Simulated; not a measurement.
# B2Ru: what a guessed cell relaxes into, part 3 of 3

The task: take a trial cell of B2Ru to zero force and stress.

DFT PBE, scalar-relativistic, plane waves, PAW.

### 4 Spin check on a coarse mesh

input.yaml

```yaml
crystal:
  lattice:
    - [2.8727659661, 0.0, 0.0]
    - [0.0, 2.8727659661, 0.0]
    - [0.0, 0.0, 7.0173929742]
  atoms:
    - { symbol: B, position: [0.0, 0.5, 0.6477167666] }
    - { symbol: B, position: [0.5, 0.0, 0.3522832334] }
    - { symbol: B, position: [0.0, 0.0, 0.0] }
    - { symbol: B, position: [0.5, 0.5, 0.5] }
    - { symbol: Ru, position: [0.0, 0.5, 0.2446237224], spin: 1.0 }
    - { symbol: Ru, position: [0.5, 0.0, 0.7553762776], spin: 1.0 }
basis:
  ecutwfc: 420
kpoints:
  mp_grid: { grid: [6, 6, 4] }
hamiltonian:
  xc: pbe
scf:
  occupations: { method: gaussian, width: 0.1 }
  lower_state_search: "off"
output:
  forces: true
  stress: true
  eigenvalues: true
  populations: true
magnetization:
  spin_polarized: true
```

Run with:

```
> dft run input.yaml --threads 1 --pin off --max-ram 2560MiB --backend cpu --events-out ev --progress --plain --runs-dir out
```

Output, shortened:

```text
[...]
SCF converged after 15 iterations
Magnetization: 0.0000 μB (22.0000 up, 22.0000 down)
Absolute magnetization: 0.0000 μB (∫|ρ↑−ρ↓|, with the PAW one-centre terms)
Spin contamination: 0.0000 ħ² per cell (⟨S²⟩ above its minimum at these occupations)
[...]
        0.000000       0.000000      -0.256128
  P = ⅓ Tr σ = -0.0503 GPa (-0.503 kbar)
--- Band table (eV; the first three rows and the last of 60) ---
[...]
--- Löwdin populations: 6 sites ---
  site symbol       q [e]    m [muB]
     0      B      3.2672    -0.0000
     1      B      3.2672    -0.0000
     2      B      3.2516     0.0000
     3      B      3.2745     0.0000
     4     Ru     15.4117    -0.0000
     5     Ru     15.4117    -0.0000
  spilling = 0.002637 (of n_electrons = 44.000000)
```

Run time: 29 s. Hardware: 1 thread of Intel Xeon at 2.50GHz (Skylake/Cascade Lake), shared host; peak memory 0.37 GiB.

By site:

```
atom  Löwdin electrons
  B1              3.27
  B2              3.27
  B3              3.25
  B4              3.27
 Ru5             15.41
 Ru6             15.41
```

The same cell is solved with trial moments on Ru. The largest site moment that stays is 0.00 μB and the cell's total 0.00 μB. The workflow keeps spin only above 0.25 μB on a site, so the next run goes without spin.

### 5 Final relaxation

The end of the coarse run is made exact in the group found at a tolerance of 0.06 Å and reduced to its primitive cell.

input.yaml

```yaml
crystal:
  lattice:
    - [2.8727659661, 0.0, 0.0]
    - [0.0, 2.8727659661, 0.0]
    - [0.0, 0.0, 7.0173929742]
  atoms:
    - { symbol: B, position: [0.0, 0.5, 0.6477167666] }
    - { symbol: B, position: [0.5, 0.0, 0.3522832334] }
    - { symbol: B, position: [0.0, 0.0, 0.0] }
    - { symbol: B, position: [0.5, 0.5, 0.5] }
    - { symbol: Ru, position: [0.0, 0.5, 0.2446237224] }
    - { symbol: Ru, position: [0.5, 0.0, 0.7553762776] }
basis:
  ecutwfc: 420
kpoints:
  mp_grid: { grid: [14, 14, 6] }
hamiltonian:
  xc: pbe
scf:
  occupations: { method: gaussian, width: 0.1 }
output:
  forces: true
  stress: true
  eigenvalues: true
  write_density: true
  write_potential: true
  elf: true
  volumetric_format: npy
relax:
  adjacent_minimum: "off"
  f_tol: 0.01
  max_steps: 80
  cell: { stress_tol: 0.05 }
```

Run with:

```
> dft run input.yaml --threads 1 --pin off --max-ram 2560MiB --backend cpu --events-out ev --progress --plain --runs-dir out
```

Output:

```text
Warning: RAYON_NUM_THREADS=1 ignored (pool sized by the plan → 1); use --threads N
Engine: dft, x86_64-unknown-linux-gnu
Pseudopotentials: kind: paw
Pseudopotential: B, paw, valence charge 3, recommended cutoff 420 eV (normal), B.paw
Pseudopotential: Ru, paw, valence charge 16, recommended cutoff 420 eV (normal), Ru.paw
Functional definition: PBE
  parameter kappa = 0.804
  parameter beta = 0.06672455060314922
  exchange = pbe_x(kappa = kappa, mu = beta*pi^2/3)
  correlation = pbe_c(beta = beta)
Crystal: 6 atoms, lattice volume = 57.913 Å³
Basis set: ecut = 420 eV, 1139 PW (Γ), exchange–correlation on 40×40×96 points (8 copies of the dense FFT grid, shifted against one another)
Bands: 28, of which v1, the nominal top of the filled ones, is band 22 counted from 1 (21 counted from 0)
Symmetry: 8 space group operations
Space group: P-4m2 (ITA 115), of the structure as read, at distance tolerance 3.9e-5 Å
k-points: 144 of 1176 (time reversal used)
Non-local potential: B, projectors of the file, l = 0: 2, l = 1: 2, l = 2: 1
Non-local potential: Ru, projectors of the file, l = 0: 3, l = 1: 2, l = 2: 2, l = 3: 1
PAW form: soft (Blöchl's): semilocal exchange-correlation on the pseudo side does not see the compensation charge
PAW one-centre angular grid: B, 110 points (default); XC on 64 Gauss nodes
PAW one-centre angular grid: Ru, 590 points (default); XC on 64 Gauss nodes
Initial density: superposition of atomic densities (neutral atoms: chi_scale 0, normalization atom), corrected by the library's trained network
Initial wavefunctions: pseudopotential atomic-orbital guess
Functional: x = pbe(κ = 0.804, μ = 0.2195149727645171), c = pbe(β = 0.06672455060314922)
SCF iter   1: F=—  HF=-12380.106779 eV  |F-HF|=—  |Δ(HF+E_count)|=         —  Δρ=1.93e-2  dr2=8.71e-2  ethr=1.77e-3  ⟨swp⟩=5.6  Hψ=17097  notcnv=0
preconditioner: auto → Kerker (q_TF=auto, 2.606 Å⁻¹)  [metal: Δε(μ)=0.063 eV  Ē_g=7.617 eV  σ=0.100 eV  W_gap=0.34  n_scr=16 (ndim 8)  ℏωp=25.8 eV  f_vac=0.000  D(μ)=0.67/eV (n_scr^D=2)]
SCF iter   2: F=—  HF=-12380.095374 eV  |F-HF|=—  |Δ(HF+E_count)|=   1.14e-2  Δρ=9.45e-3  dr2=2.69e-2  ethr=1.98e-4  ⟨swp⟩=1.0  Hψ=5184  notcnv=0
SCF iter   3: F=—  HF=-12380.092525 eV  |F-HF|=—  |Δ(HF+E_count)|=   2.85e-3  Δρ=1.29e-3  dr2=1.17e-3  ethr=6.11e-5  ⟨swp⟩=2.1  Hψ=6996  notcnv=0
SCF iter   4: F=—  HF=-12380.092460 eV  |F-HF|=—  |Δ(HF+E_count)|=   6.51e-5  Δρ=3.95e-4  dr2=1.30e-4  ethr=2.67e-6  ⟨swp⟩=2.1  Hψ=5822  notcnv=0
SCF iter   5: F=—  HF=-12380.092455 eV  |F-HF|=—  |Δ(HF+E_count)|=   4.92e-6  Δρ=1.16e-4  dr2=1.44e-5  ethr=2.96e-7  ⟨swp⟩=1.2  Hψ=4236  notcnv=0
SCF iter   6: F=—  HF=-12380.092522 eV  |F-HF|=—  |Δ(HF+E_count)|=   6.70e-5  Δρ=3.42e-5  dr2=4.66e-7  ethr=3.27e-8  ⟨swp⟩=2.1  Hψ=5500  notcnv=0
SCF iter   7: F=-12380.092522 eV  HF=-12380.092522 eV  |F-HF|=7.47e-9  |Δ(HF+E_count)|=   4.39e-8  Δρ=8.08e-6  dr2=3.30e-8  ethr=2.27e-10  ⟨swp⟩=12.9  Hψ=29292  notcnv=0
SCF 1 converged in 7 iterations: F = -12380.092522 eV  dr2 = 3.30e-8
relax step   1: F+E_penalty+E_count = -12380.09252166 eV  Δ(F+E_penalty+E_count) = +0.000e0 eV  max|allowed force component| = 8.518e-2 eV/Å  Δτ_max = 0.0000 Å  P = -0.018 GPa  Ω = 57.913 Å³  (7 SCF iters, dr2 threshold 1.00e-7 eV, accepted)
Crystal: 6 atoms, lattice volume = 57.934 Å³
Initial density: handed on by an earlier stage of this run
Initial wavefunctions: those handed on with the density
iter 1 solved again at ethr=2.89e-7 eV; its pass at ethr=3.10e-3 eV (dr2=1.27e-4 eV) is discarded
SCF iter   1: F=—  HF=-12380.092870 eV  |F-HF|=—  |Δ(HF+E_count)|=         —  Δρ=5.29e-4  dr2=1.32e-4  ethr=2.89e-7  ⟨swp⟩=2.6  Hψ=18601  notcnv=0
preconditioner: auto → Kerker (q_TF=auto, 2.606 Å⁻¹)  [metal: Δε(μ)=0.031 eV  Ē_g=7.609 eV  σ=0.100 eV  W_gap=0.17  n_scr=16 (ndim 8)  ℏωp=25.8 eV  f_vac=0.000  D(μ)=0.68/eV (n_scr^D=2)]
SCF iter   2: F=—  HF=-12380.092918 eV  |F-HF|=—  |Δ(HF+E_count)|=   4.77e-5  Δρ=2.84e-4  dr2=4.52e-5  ethr=2.89e-7  ⟨swp⟩=1.0  Hψ=4032  notcnv=0
SCF iter   3: F=—  HF=-12380.092907 eV  |F-HF|=—  |Δ(HF+E_count)|=   1.08e-5  Δρ=4.62e-5  dr2=1.62e-6  ethr=1.03e-7  ⟨swp⟩=2.4  Hψ=6222  notcnv=0
iter 4 did not close the SCF: its close was put off for the readings that it lacked (scf_convergence_deferred on its scf_iter line)
SCF iter   4: F=-12380.092907 eV  HF=-12380.092907 eV  |F-HF|=4.17e-8  |Δ(HF+E_count)|=   2.37e-7  Δρ=9.71e-6  dr2=6.97e-8  ethr=3.68e-9  ⟨swp⟩=2.4  Hψ=6659  notcnv=0
iter 5 did not close the SCF: its close was put off for the readings that it lacked (scf_convergence_deferred on its scf_iter line)
SCF iter   5: F=-12380.092907 eV  HF=-12380.092907 eV  |F-HF|=6.14e-9  |Δ(HF+E_count)|=   1.57e-9  Δρ=3.54e-6  dr2=1.13e-8  ethr=1.58e-10  ⟨swp⟩=2.4  Hψ=5601  notcnv=0
SCF iter   6: F=-12380.092907 eV  HF=-12380.092907 eV  |F-HF|=9.13e-10  |Δ(HF+E_count)|=  6.38e-10  Δρ=1.14e-6  dr2=1.50e-9  ethr=2.57e-11  ⟨swp⟩=5.8  Hψ=22405  notcnv=0
SCF 2 converged in 6 iterations: F = -12380.092907 eV  dr2 = 1.50e-9
relax step   2: F+E_penalty+E_count = -12380.09290690 eV  Δ(F+E_penalty+E_count) = -3.852e-4 eV  max|allowed force component| = 2.581e-2 eV/Å  Δτ_max = 0.0031 Å  P = -0.038 GPa  Ω = 57.934 Å³  energy of the carried Pulay correction = -2.593e-5 eV  (6 SCF iters, dr2 threshold 4.53e-7 eV, accepted)
Crystal: 6 atoms, lattice volume = 57.926 Å³
iter 1 solved again at ethr=5.05e-8 eV; its pass at ethr=3.10e-3 eV (dr2=2.22e-5 eV) is discarded
SCF iter   1: F=—  HF=-12380.092898 eV  |F-HF|=—  |Δ(HF+E_count)|=         —  Δρ=2.15e-4  dr2=2.25e-5  ethr=5.05e-8  ⟨swp⟩=2.3  Hψ=17205  notcnv=0
preconditioner: auto → Kerker (q_TF=auto, 2.606 Å⁻¹)  [metal: Δε(μ)=0.030 eV  Ē_g=7.611 eV  σ=0.100 eV  W_gap=0.17  n_scr=16 (ndim 8)  ℏωp=25.8 eV  f_vac=0.000  D(μ)=0.68/eV (n_scr^D=2)]
SCF iter   2: F=—  HF=-12380.092969 eV  |F-HF|=—  |Δ(HF+E_count)|=   7.08e-5  Δρ=1.16e-4  dr2=7.97e-6  ethr=5.05e-8  ⟨swp⟩=1.0  Hψ=4032  notcnv=0
SCF iter   3: F=—  HF=-12380.092967 eV  |F-HF|=—  |Δ(HF+E_count)|=   1.99e-6  Δρ=1.98e-5  dr2=2.82e-7  ethr=1.81e-8  ⟨swp⟩=2.2  Hψ=5957  notcnv=0
iter 4 did not close the SCF: its close was put off for the readings that it lacked (scf_convergence_deferred on its scf_iter line)
SCF iter   4: F=-12380.092967 eV  HF=-12380.092967 eV  |F-HF|=3.64e-9  |Δ(HF+E_count)|=   4.74e-8  Δρ=4.45e-6  dr2=9.75e-9  ethr=6.40e-10  ⟨swp⟩=2.6  Hψ=6706  notcnv=0
iter 5 did not close the SCF: its close was put off for the readings that it lacked (scf_convergence_deferred on its scf_iter line)
SCF iter   5: F=-12380.092967 eV  HF=-12380.092967 eV  |F-HF|=9.24e-10  |Δ(HF+E_count)|=  1.38e-10  Δρ=1.17e-6  dr2=1.76e-9  ethr=2.22e-11  ⟨swp⟩=1.5  Hψ=4969  notcnv=0
SCF iter   6: F=-12380.092967 eV  HF=-12380.092967 eV  |F-HF|=7.28e-11  |Δ(HF+E_count)|=  7.64e-11  Δρ=4.39e-7  dr2=1.50e-10  ethr=4.01e-12  ⟨swp⟩=5.9  Hψ=21385  notcnv=0
SCF 3 converged in 6 iterations: F = -12380.092967 eV  dr2 = 1.50e-10
relax step   3: F+E_penalty+E_count = -12380.09296660 eV  Δ(F+E_penalty+E_count) = -5.969e-5 eV  max|allowed force component| = 2.578e-3 eV/Å  Δτ_max = 0.0011 Å  P = +0.029 GPa  Ω = 57.926 Å³  energy of the carried Pulay correction = -1.684e-5 eV  (6 SCF iters, dr2 threshold 4.16e-8 eV, accepted)
Initial wavefunctions: pseudopotential atomic-orbital guess (no wavefunctions were taken with the density)
iter 1 solved again at ethr=9.77e-8 eV; its pass at ethr=3.10e-3 eV (dr2=4.30e-5 eV) is discarded
SCF iter   1: F=—  HF=-12380.092905 eV  |F-HF|=—  |Δ(HF+E_count)|=         —  Δρ=1.69e-6  dr2=5.41e-10  ethr=9.77e-8  ⟨swp⟩=3.5  Hψ=29186  notcnv=0
eigensolver tolerance schedule: the retry pair's looser diagonalisation over-reported the residual by 79440.90 of it (diagonalisation noise at an unbounded share of the residual, at the tolerance the schedule requests for it); recorded, not acted on — ethr = c·dr2/N_el stays at c = 1.0e-1
SCF iter   2: F=—  HF=-12380.092978 eV  |F-HF|=—  |Δ(HF+E_count)|=   7.28e-5  Δρ=1.00e-6  dr2=2.74e-10  ethr=1.23e-12  ⟨swp⟩=4.2  Hψ=11851  notcnv=0
SCF iter   3: F=—  HF=-12380.092978 eV  |F-HF|=—  |Δ(HF+E_count)|=  5.46e-11  Δρ=6.40e-7  dr2=1.47e-10  ethr=1.00e-12  ⟨swp⟩=1.0  Hψ=4032  notcnv=0
iter 4 did not close the SCF: its close was put off for the readings that it lacked (scf_convergence_deferred on its scf_iter line)
SCF iter   4: F=-12380.092978 eV  HF=-12380.092978 eV  |F-HF|=1.27e-11  |Δ(HF+E_count)|=  4.18e-11  Δρ=8.02e-8  dr2=1.26e-11  ethr=1.00e-12  ⟨swp⟩=1.0  Hψ=4032  notcnv=0
iter 5 did not close the SCF: its close was put off for the readings that it lacked (scf_convergence_deferred on its scf_iter line)
SCF iter   5: F=-12380.092978 eV  HF=-12380.092978 eV  |F-HF|=3.64e-12  |Δ(HF+E_count)|=  1.82e-12  Δρ=2.06e-8  dr2=4.17e-13  ethr=1.00e-12  ⟨swp⟩=1.0  Hψ=4032  notcnv=0
iter 6 did not close the SCF: its close was put off for the readings that it lacked (scf_convergence_deferred on its scf_iter line)
SCF iter   6: F=-12380.092978 eV  HF=-12380.092978 eV  |F-HF|=5.46e-12  |Δ(HF+E_count)|=  5.46e-12  Δρ=3.74e-9  dr2=2.83e-15  ethr=1.00e-12  ⟨swp⟩=1.0  Hψ=4032  notcnv=0
iter 7 did not close the SCF: its close was put off for the readings that it lacked (scf_convergence_deferred on its scf_iter line)
SCF iter   7: F=-12380.092978 eV  HF=-12380.092978 eV  |F-HF|=1.82e-12  |Δ(HF+E_count)|=  1.82e-12  Δρ=9.19e-10  dr2=5.18e-16  ethr=1.00e-12  ⟨swp⟩=1.0  Hψ=4032  notcnv=0
SCF iter   8: F=-12380.092978 eV  HF=-12380.092978 eV  |F-HF|=5.46e-12  |Δ(HF+E_count)|=  3.64e-12  Δρ=2.86e-10  dr2=1.38e-16  ethr=1.00e-12  ⟨swp⟩=2.2  Hψ=11856  notcnv=0
SCF 4 converged in 8 iterations: F = -12380.092978 eV  dr2 = 1.38e-16
relax step   4: F+E_penalty+E_count = -12380.09297774 eV  Δ(F+E_penalty+E_count) = -1.114e-5 eV  max|allowed force component| = 2.586e-3 eV/Å  Δτ_max = 0.0000 Å  P = +0.029 GPa  Ω = 57.926 Å³  stress off target by 3.11e-2 GPa  SCF on the basis re-selected at this cell (its energy is not comparable with the rows above)  (8 SCF iters)
basis re-selected at this cell: Δ(F+E_penalty+E_count) = -1.114e-5 eV, ΔP = +0.000 GPa vs the last step (what re-selecting the basis moved, of the pressure what is left beyond the Pulay correction that the steps carried, after the strain that the cell walked since its last selection, with what the two solves' SCF thresholds leave and, on support functions, any second-order correction that the steps lacked; it is no measure of the basis error at this ecutwfc). This SCF's stress stands 3.11e-2 GPa from its target on what of the cell is left free (relax.cell.stress_tol is 5.00e-2 GPa) and its largest allowed force component is 2.59e-3 eV/Å (relax.f_tol is 1.00e-2 eV/Å): within both
SCF converged after 8 iterations
Free energy (F): -12380.092978 eV
Harris-Foulkes:  -12380.092978 eV  (|F-HF|=5.46e-12)
Internal energy: -12380.089578 eV  (E = F + TS)
E sigma→0 (E₀):  -12380.091278 eV
Entropy (-TS):   -0.003400 eV (-0.567 meV/atom)
Fermi energy:    15.816286 eV
--- Per-component energies (eV) ---
  E_band       = -253.017805
  E_kinetic    = 1218.747900
  E_local      = -3678.150394  (includes V_loc(G=0)·N_el)
  E_nonlocal   = 733.116065
  E_hartree    = 1278.604135
  E_xc         = -508.990940
  E_vxc        = -630.360934  (∫ρ·V_xc dr)
  E_paw        = -7235.612373  (= ΣΔE_a)
  E_vpaw       = -453.578321  (= ΣTr[D̂ρ^β])
  E_aug_tail   = -0.000391  (compensation charges beyond the density's cutoff)
  E_ewald      = -4187.803579
  E_smearing   = -0.003400  (= −TS)
  E_closure    = 0.000000  (closes the sum)
  Σ components = -12380.092978   (vs F -12380.092978, Δ=0.00e0)
--- Forces (eV/Å), atoms counted from 1 ---
  atom   1  B      0.00000000     0.00000000     0.00258638
  atom   2  B      0.00000000     0.00000000    -0.00258638
  atom   3  B      0.00000000    -0.00000000    -0.00000000
  atom   4  B      0.00000000     0.00000000    -0.00000000
  atom   5  Ru    -0.00000000    -0.00000000    -0.00139223
  atom   6  Ru    -0.00000000     0.00000000     0.00139223
  max |Σ_I F_I| component: 1.32e-16 eV/Å
--- Stress (GPa, compression-positive) ---
        0.031125      -0.000000      -0.000000
       -0.000000       0.031125      -0.000000
       -0.000000      -0.000000       0.025388
  P = ⅓ Tr σ = 0.0292 GPa (0.292 kbar)
--- Band table (eV; the first three rows and the last of 144) ---
  k-point 0: bands = ["-57.3720", "-57.3715", "-27.3730", "-27.3730", "-27.2944", "-27.2944", "-27.2790", "-27.2601", "2.0195", "5.5080", "7.0044", "9.6396", "10.2928", "11.0270", "11.6393", "11.6393", "12.7061", "13.7505", "13.7505", "14.7205", "14.9249", "14.9673", "16.1468", "16.1468", "19.7804", "19.7804", "20.1395", "20.1574"]
  k-point 1: bands = ["-57.3720", "-57.3715", "-27.3730", "-27.3730", "-27.2943", "-27.2943", "-27.2777", "-27.2613", "2.0382", "5.3530", "7.2460", "9.3985", "10.4277", "11.0044", "11.6646", "11.6646", "12.7536", "13.6444", "13.6444", "14.7776", "14.9276", "14.9646", "16.3282", "16.3282", "19.5647", "19.5806", "19.5806", "20.5492"]
  k-point 2: bands = ["-57.3719", "-57.3716", "-27.3730", "-27.3730", "-27.2944", "-27.2944", "-27.2743", "-27.2648", "2.0772", "5.1086", "7.7627", "8.9149", "10.6094", "10.9495", "11.7199", "11.7199", "12.8499", "13.4503", "13.4503", "14.8975", "14.9348", "14.9574", "16.7114", "16.7114", "19.0329", "19.1687", "19.1687", "20.7092"]
  k-point 143: bands = ["-57.3181", "-57.3181", "-27.6511", "-27.6510", "-27.5721", "-27.5717", "-27.1991", "-27.1991", "6.4290", "6.8021", "6.8021", "8.7628", "9.9187", "9.9477", "10.2381", "10.2381", "13.2850", "13.7408", "14.3956", "14.3956", "15.1433", "15.7306", "16.4431", "16.4431", "17.6164", "17.6164", "21.5419", "22.0272"]
--- Relaxed structure (3 steps of the walk, 3 accepted, 1 SCFs on fresh bases) ---
  F+E_penalty+E_count = -12380.09297774 eV   max|allowed force component| = 2.586e-3 eV/Å   (the final SCF, on the basis selected at the relaxed cell)
  cell:  # Å, volume = 57.9264 Å³
    - [2.873580530951992, 0.0, 9.009261335317691e-33]
    - [0.0, 2.873580530951992, 0.0]
    - [2.2007197224985977e-32, 0.0, 7.015038619328323]
  atoms:
    - { symbol: B, position: [-2.3883342770848933e-33, 0.5, 0.6480026989825994] }
    - { symbol: B, position: [0.5, 0.0, 0.35199730101740023] }
    - { symbol: B, position: [4.047598090638608e-33, 0.0, 0.0] }
    - { symbol: B, position: [0.5, 0.5, 0.4999999999999999] }
    - { symbol: Ru, position: [1.7514451365289218e-33, 0.5, 0.24522375412477676] }
    - { symbol: Ru, position: [0.5, 0.0, 0.754776245875223] }
```

Run time: 3 min. Hardware: 1 thread of Intel Xeon at 2.50GHz (Skylake/Cascade Lake), shared host; peak memory 0.49 GiB.

Step by step:

| step | energy from step 1 (eV/cell) | largest force component (eV/Å) | pressure (GPa) | volume (Å³) |
| --- | --- | --- | --- | --- |
| 1 | 0.0000 | 0.0852 | -0.02 | 57.91 |
| 2 | -0.0004 | 0.0258 | -0.04 | 57.93 |
| 3 | -0.0004 | 0.0026 | 0.03 | 57.93 |
| 4 | -0.0005 | 0.0026 | 0.03 | 57.93 |

Step 1 is the start. Step 4 repeats the geometry before it on a plane-wave basis chosen anew for that cell, so its energy need not be comparable with the rows above.

|  | before | after | change |
| --- | --- | --- | --- |
| a (Å) | 2.873 | 2.874 | 0.0 % |
| b (Å) | 2.873 | 2.874 | 0.0 % |
| c (Å) | 7.017 | 7.015 | 0.0 % |
| volume (Å³/atom) | 9.65 | 9.65 | 0.0 % |
| shortest distance (Å) | 1.771 | 1.773 | +0.1 % |
| space group (0.01 Å) | P-4m2 | P-4m2 | same |

The run keeps the 8 symmetry operations of the start, so it could not have lowered the symmetry.

Density in a lattice plane of the grid's cell (edges 2.87 and 7.02 Å, at 0.000 of the third edge), which holds B and Ru.

Values in e/Å³, 12 rows by 6 columns:
```
 0.72  0.62  0.50  0.49  0.50  0.62
 0.37  0.57  2.75  5.34  2.75  0.57
 0.34  0.91  6.67 10.05  6.67  0.91
 0.30  0.46  2.04  4.40  2.04  0.46
 0.14  0.17  0.27  0.35  0.27  0.17
 0.08  0.12  0.25  0.34  0.25  0.12
 0.14  0.24  0.52  0.65  0.52  0.24
 0.30  0.42  0.70  0.36  0.70  0.42
 0.34  0.37  0.44  0.48  0.44  0.37
 0.37  0.29  0.19  0.15  0.19  0.29
 0.72  0.47  0.18  0.11  0.18  0.47
 0.24  0.52  0.29  0.18  0.29  0.52
```
Columns run along the first of these edges and rows up along the second, over one cell in 6 and 12 even steps from the bottom left corner. Atoms in the plane (fractional): B at (0.50, 0.35), B at (0.00, 0.00), Ru at (0.50, 0.75).

ELF in the same plane.

Values, 12 rows by 6 columns:
```
0.76 0.80 0.54 0.36 0.54 0.80
0.48 0.26 0.57 0.65 0.57 0.26
0.32 0.26 0.67 0.20 0.67 0.26
0.36 0.22 0.49 0.67 0.49 0.22
0.14 0.14 0.15 0.16 0.15 0.14
0.03 0.09 0.34 0.49 0.34 0.09
0.14 0.33 0.44 0.28 0.44 0.33
0.36 0.59 0.42 0.00 0.42 0.59
0.32 0.45 0.63 0.55 0.63 0.45
0.48 0.39 0.26 0.21 0.26 0.39
0.76 0.68 0.31 0.10 0.31 0.68
0.02 0.29 0.57 0.34 0.57 0.29
```
Columns run along the first of these edges and rows up along the second, over one cell in 6 and 12 even steps from the bottom left corner. Atoms in the plane (fractional): B at (0.50, 0.35), B at (0.00, 0.00), Ru at (0.50, 0.75).

Both are smooth fields of the valence electrons: close to the nuclei they are not physical.

Outside the cores ELF peaks at 0.82 on the B–B line, 0.9 Å from B; 0.81 in the shell around B, 0.7 Å from B; 0.79 beside B, off the lines to its neighbours, 0.8 Å from B.

### 6 What came out

This closing draws on all 3 parts. Changes of volume or cell count from the first structure of part 1.

```
                              quantity                                                                      value
symmetry at the end (tolerance 0.05 Å)                                                space group P-4m2 (No. 115)
                     conventional cell  a = 2.874 Å, b = 2.874 Å, c = 7.015 Å, α = 90.00°, β = 90.00°, γ = 90.00°
                                volume                                                               9.65 Å³/atom
              energy over the elements                                                              +0.16 eV/atom
                       gap on the mesh                                                               none (metal)
```

What this shows: The space group P-4m2 (No. 115) is kept, and the volume per atom shrinks by 5.3 % from the first guess. The formation energy is positive, so the separate elements lie lower. No finished test with a distortion of lower symmetry is shown, so the end may be a saddle point. Other magnetic orders were not searched.
